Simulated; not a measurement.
What does this script print? It uses an electronic-structure code, Python API.

`transition_o.py`
```python
"""Enthalpies of two structures of O under pressure."""

import warnings

import dft as az
from ase import Atoms
import numpy as np


def ground_state(name, crystal, pressure=0.0):
    calc = (
        crystal.calculation()
        .functional("r2scan")
        .basis(550)
        .kpoints(spacing=0.4)
        .occupations("gaussian", width=0.02)
    )
    calc = calc.relax(force_tolerance=0.02, max_steps=60, cell=True, pressure=pressure)
    return calc.run()


def volume_per_atom(outcome):
    return abs(np.linalg.det(outcome.lattice.cell_ang)) / len(outcome.lattice.sites)

warnings.simplefilter("ignore", az.DeckWarning)

phases = {}
fmmm = (
    az.Lattice.from_parameters(2.9567, 4.2151, 6.6897, alpha=90, beta=90, gamma=90)
    .space_group(69, hermann_mauguin="Fmmm")
    .atom("O", (0.0, 0.0, 0.0871))
    .primitive()
)
phases["Fmmm"] = fmmm
atoms = Atoms(
    ["O", "O"],
    scaled_positions=[
        (0.166302, 0.833698, 0.75),
        (0.833698, 0.166302, 0.25),
    ],
    cell=[
        (0.766099, -2.30771, 0.0),
        (0.766099, 2.30771, 0.0),
        (0.0, 0.0, 5.701631),
    ],
    pbc=True,
)
cmcm = az.Crystal.from_ase(atoms)
phases["Cmcm"] = cmcm

# H = E + PV, with 1 eV per cubic angstrom equal to 160.2 GPa
pressures = [0, 5, 10, 20]
enthalpy, volume = {name: [] for name in phases}, {name: [] for name in phases}
for p in pressures:
    for name, crystal in phases.items():
        o = ground_state(name, crystal, pressure=p)
        volume[name].append(volume_per_atom(o))
        enthalpy[name].append(o.report["energy_sigma0_ev"] / len(o.lattice.sites) + p * volume[name][-1] / 160.21766)
gap = np.array(enthalpy["Cmcm"]) - np.array(enthalpy["Fmmm"])
rows = [(p, va, vb, 1000 * d) for p, va, vb, d in zip(pressures, volume["Fmmm"], volume["Cmcm"], gap)]
print("| P (GPa) | V Fmmm (A^3/atom) | V Cmcm (A^3/atom) | H(Cmcm) - H(Fmmm) (meV/atom) |")
print("| --- | --- | --- | --- |")
for row in rows:
    print(f"| {row[0]:d} | {row[1]:.3f} | {row[2]:.3f} | {row[3]:+.1f} |")
crossings = [p0 - g0 * (p1 - p0) / (g1 - g0) for p0, p1, g0, g1 in zip(pressures, pressures[1:], gap, gap[1:]) if g0 * g1 < 0]
print("crossing near", [round(float(p), 1) for p in crossings], "GPa") if crossings else print("no crossing in this range")
```

```console
$ python transition_o.py
| P (GPa) | V Fmmm (A^3/atom) | V Cmcm (A^3/atom) | H(Cmcm) - H(Fmmm) (meV/atom) |
| --- | --- | --- | --- |
| 0 | 10.486 | 13.194 | +1490.4 |
| 5 | 9.243 | 10.620 | +1546.4 |
| 10 | 8.641 | 9.716 | +1590.9 |
| 20 | 7.933 | 8.629 | +1646.9 |
no crossing in this range
```

At a fixed pressure a relaxation lowers the enthalpy F + PV, while F alone can rise. No spin polarisation was allowed. The cells come from databases of deposited and of computed structures, and not all need be stable phases. Only these two structures are compared, at zero temperature and with their symmetry kept; either may be hypothetical, and another phase may be lower than both. Differences under about 40 meV an atom lie within the error of mesh and functional. Timing: 4 min on 1 thread of Arm Neoverse V2, with other jobs on the host, peak memory 0.52 GiB.

(Lines on the test bed's own set-up are left out of the output.)
